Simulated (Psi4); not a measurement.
# AlCNClOF (SMILES O=C=[N][Al]([F])[Cl]) at PBE0/cc-pVDZ

What is the vertical singlet–triplet gap of AlCNClOF at PBE0/cc-pVDZ? 

Program for the calculation: Psi4 1.11.

2 further runs of the same task are left out: 2 set aside as unsound or not needed. Runs told in other sessions of the task aren't counted.

### 1 The system as given

The species is AlCNClOF (6 atoms), meant as a singlet with charge 0. As SMILES, `O=C=[N][Al]([F])[Cl]`. Geometry: relaxed at PBE0-D4/def2-TZVP. This is one conformer, not always the lowest.

Bond lengths: O1–C2 1.162 Å, C2–N3 1.197 Å, N3–Al4 1.741 Å, Al4–F5 1.632 Å, Al4–Cl6 2.064 Å. Angles: O1–C2–N3 179.5°, C2–N3–Al4 174.7°, N3–Al4–F5 119.2°, N3–Al4–Cl6 121.4°, F5–Al4–Cl6 119.4°.

### 2 Energy and gradient at PBE0/cc-pVDZ

Contents of calclfno.xyz:

```xyz
6
CAlClFNO
O     -1.726000    -0.301300     2.353900
C     -1.034500    -0.244700     1.421600
N     -0.321400    -0.196300     0.461800
Al     0.694800     0.033100    -0.933400
F      1.379200    -1.268200    -1.642400
Cl     1.050000     1.913400    -1.707800
```

Contents of job.py:

```python
import psi4

psi4.set_memory(2200000000)
psi4.set_num_threads(1)
psi4.core.set_output_file('psi4.out', False)

with open('calclfno.xyz') as f:
    atoms = ''.join(f.readlines()[2:])
geom = psi4.geometry('0 1\n' + atoms + 'symmetry c1\nno_reorient\nno_com')

psi4.set_options({
    'basis': 'cc-pVDZ',
    'puream': True,
    'e_convergence': 1e-09,
    'd_convergence': 1e-08,
    'scf_type': 'pk',
    'dft_radial_points': 99,
    'dft_spherical_points': 590,
})

result, w = psi4.gradient('PBE0', return_wfn=True)
print('gradient / Eh bohr^-1')
print(result.np.round(6))
print(f'energy = {w.energy():.10f} Eh')
```

On the command line:

```bash
$ python job.py
```

psi4.out:

```text
[...]
  Running in c1 symmetry.
[...]
  Nuclear repulsion =  298.716656571062970
[...]
  Multiplicity = 1
[...]
  Nalpha       = 30
  Nbeta        = 30
[...]
    Number of basis functions: 92
[...]
   @RKS iter   1:  -969.95309190148987   -4.50385e-01   8.99678e-03 ADIIS/DIIS
[...]
   @RKS iter  12:  -970.22264323183595   -5.68434e-12   4.08009e-09 DIIS
[...]
    Orbital Energies [Eh]
    ---------------------
    Doubly Occupied:
       1A   -101.727095     2A    -56.264855     3A    -24.771689
       4A    -19.278786     5A    -14.419759     6A    -10.388497
       7A     -9.545290     8A     -7.276577     9A     -7.272177
      10A     -7.271381    11A     -4.277652    12A     -2.810162
      13A     -2.806892    14A     -2.806016    15A     -1.203785
      16A     -1.154202    17A     -0.971738    18A     -0.859362
      19A     -0.599322    20A     -0.531516    21A     -0.493974
      22A     -0.493571    23A     -0.488586    24A     -0.448306
      25A     -0.444820    26A     -0.421449    27A     -0.370744
      28A     -0.365759    29A     -0.337355    30A     -0.330872
[...]
  @RKS Final Energy:  -970.22264323183595
   => Energetics <=
    Nuclear Repulsion Energy =            298.7166565710629698
    One-Electron Energy =               -1935.1755310847936471
    Two-Electron Energy =                 725.1728380451140765
    DFT Exchange-Correlation Energy =     -58.9366067632193094
    Empirical Dispersion Energy =           0.0000000000000000
    VV10 Nonlocal Energy =                  0.0000000000000000
    Total Energy =                       -970.2226432318359457
[...]
 Multipole Moments:
 ------------------------------------------------------------------------------------
     Multipole            Electronic (a.u.)      Nuclear  (a.u.)        Total (a.u.)
 ------------------------------------------------------------------------------------
 L = 1.  Multiply by 2.5417464519 to convert [e a0] to [Debye]
 Dipole X            :        -32.1406119           32.1827918            0.0421799
 Dipole Y            :        -30.6203350           30.7866621            0.1663272
 Dipole Z            :         47.8324881          -47.9140059           -0.0815178
 Magnitude           :                                                    0.1899711
[...]
  -Total Gradient:
     Atom            X                  Y                   Z
    ------   -----------------  -----------------  -----------------
       1        0.007452492891     0.000693476476    -0.010065309238
       2        0.003917673805    -0.000021912398    -0.005225483478
       3       -0.004319584839     0.001003609777     0.005586321088
       4        0.007512513662    -0.014989001909    -0.007637604893
       5       -0.012528605210     0.023524665177     0.013008895382
       6       -0.002059302225    -0.010218300926     0.004367591323
[...]
```

The script printed:

```text
gradient / Eh bohr^-1
[[ 7.4520e-03  6.9300e-04 -1.0065e-02]
 [ 3.9180e-03 -2.2000e-05 -5.2250e-03]
 [-4.3200e-03  1.0040e-03  5.5860e-03]
 [ 7.5130e-03 -1.4989e-02 -7.6380e-03]
 [-1.2529e-02  2.3525e-02  1.3009e-02]
 [-2.0590e-03 -1.0218e-02  4.3680e-03]]
energy = -970.2226432318 Eh
```

It took 35 s on 1 thread of AMD EPYC 9R45 (Zen 5), shared host; peak memory 1.1 GiB.

### 3 The triplet: a single-point energy at UPBE0/cc-pVDZ

Contents of job.in:

```
memory 2.2 GB

molecule system {
  0 3
  O     -1.726000    -0.301300     2.353900
  C     -1.034500    -0.244700     1.421600
  N     -0.321400    -0.196300     0.461800
  Al     0.694800     0.033100    -0.933400
  F      1.379200    -1.268200    -1.642400
  Cl     1.050000     1.913400    -1.707800
  units angstrom
  symmetry c1
}

set {
  reference            uks
  puream               true
  e_convergence        1e-09
  d_convergence        1e-08
  scf_type             pk
  dft_radial_points    99
  dft_spherical_points 590
  maxiter              100
}

e_tot, wfn = energy('pbe0/cc-pVDZ', return_wfn=True)
print_variables()
```

On the command line:

```bash
$ psi4 -i job.in -o job.out -n 1
```

job.out:

```text
[...]
  Running in c1 symmetry.
[...]
  Nuclear repulsion =  298.716656571062970
[...]
  Multiplicity = 3
[...]
  Nalpha       = 31
  Nbeta        = 29
[...]
    Number of basis functions: 92
[...]
   @UKS iter   1:  -969.50568190186152   -2.97507e-03   9.87439e-03 DIIS/ADIIS
[...]
   @UKS iter  25:  -969.99160901685582   -1.93268e-12   4.01007e-09 DIIS
[...]
   @S^2 Observed:                2.019651792E+00
[...]
    Orbital Energies [Eh]
    ---------------------
    Alpha Occupied:
       1A   -101.716933     2A    -56.218583     3A    -24.745939
       4A    -19.356583     5A    -14.523384     6A    -10.396475
       7A     -9.534721     8A     -7.265895     9A     -7.262379
      10A     -7.260868    11A     -4.237443    12A     -2.768489
      13A     -2.767632    14A     -2.767196    15A     -1.224139
      16A     -1.179156    17A     -1.054016    18A     -0.848285
      19A     -0.655538    20A     -0.594374    21A     -0.573235
      22A     -0.558075    23A     -0.469707    24A     -0.452011
      25A     -0.426586    26A     -0.421439    27A     -0.409007
      28A     -0.405976    29A     -0.356827    30A     -0.355144
      31A     -0.114178
[...]
  @UKS Final Energy:  -969.99160901685582
   => Energetics <=
    Nuclear Repulsion Energy =            298.7166565710629698
    One-Electron Energy =               -1934.6502161611974770
    Two-Electron Energy =                 724.8487440692543942
    DFT Exchange-Correlation Energy =     -58.9067934959756272
    Empirical Dispersion Energy =           0.0000000000000000
    VV10 Nonlocal Energy =                  0.0000000000000000
    Total Energy =                       -969.9916090168558185
  UHF NO Occupations:
  HONO-2 :   29  A 1.9927090
  HONO-1 :   30  A 1.0000000
[...]
 Multipole Moments:
 ------------------------------------------------------------------------------------
     Multipole            Electronic (a.u.)      Nuclear  (a.u.)        Total (a.u.)
 ------------------------------------------------------------------------------------
 L = 1.  Multiply by 2.5417464519 to convert [e a0] to [Debye]
 Dipole X            :          1.3378121           -2.0728114           -0.7349993
 Dipole Y            :         -0.1155286            0.1651548            0.0496262
 Dipole Z            :         -1.7719695            2.7443706            0.9724011
 Magnitude           :                                                    1.2199388
[...]
```

Run time: 35 s. Hardware: 1 thread of AMD EPYC 9R45 (Zen 5), shared host; peak memory 1.1 GiB.

### 4 Outcome

Level: PBE0/cc-pVDZ.

| quantity | value |
| --- | --- |
| singlet: total energy | -970.22264 Eh |
| singlet: dipole moment | 0.48 D |
| singlet: HOMO energy | -9.00 eV |
| singlet: LUMO energy | -1.03 eV |
| singlet: HOMO–LUMO gap | 7.97 eV |
| singlet: largest force on an atom | 1.525 eV/Å |
| triplet: total energy | -969.99161 Eh |
| triplet: dipole moment | 3.10 D |
| triplet: HOMO energy (highest over α and β) | -3.11 eV |
| triplet: ⟨S²⟩ | 2.020 |
| vertical energy of the triplet above the singlet | 6.287 eV |

At this shape the triplet lies 6.29 eV (607 kJ/mol) above the singlet. The largest force (singlet) is 1.53 eV/Å: the shape isn't a stationary point for this species at this level. With no_com the log's rotational constants are taken about the origin, not the centre of mass, so they aren't the molecule's.
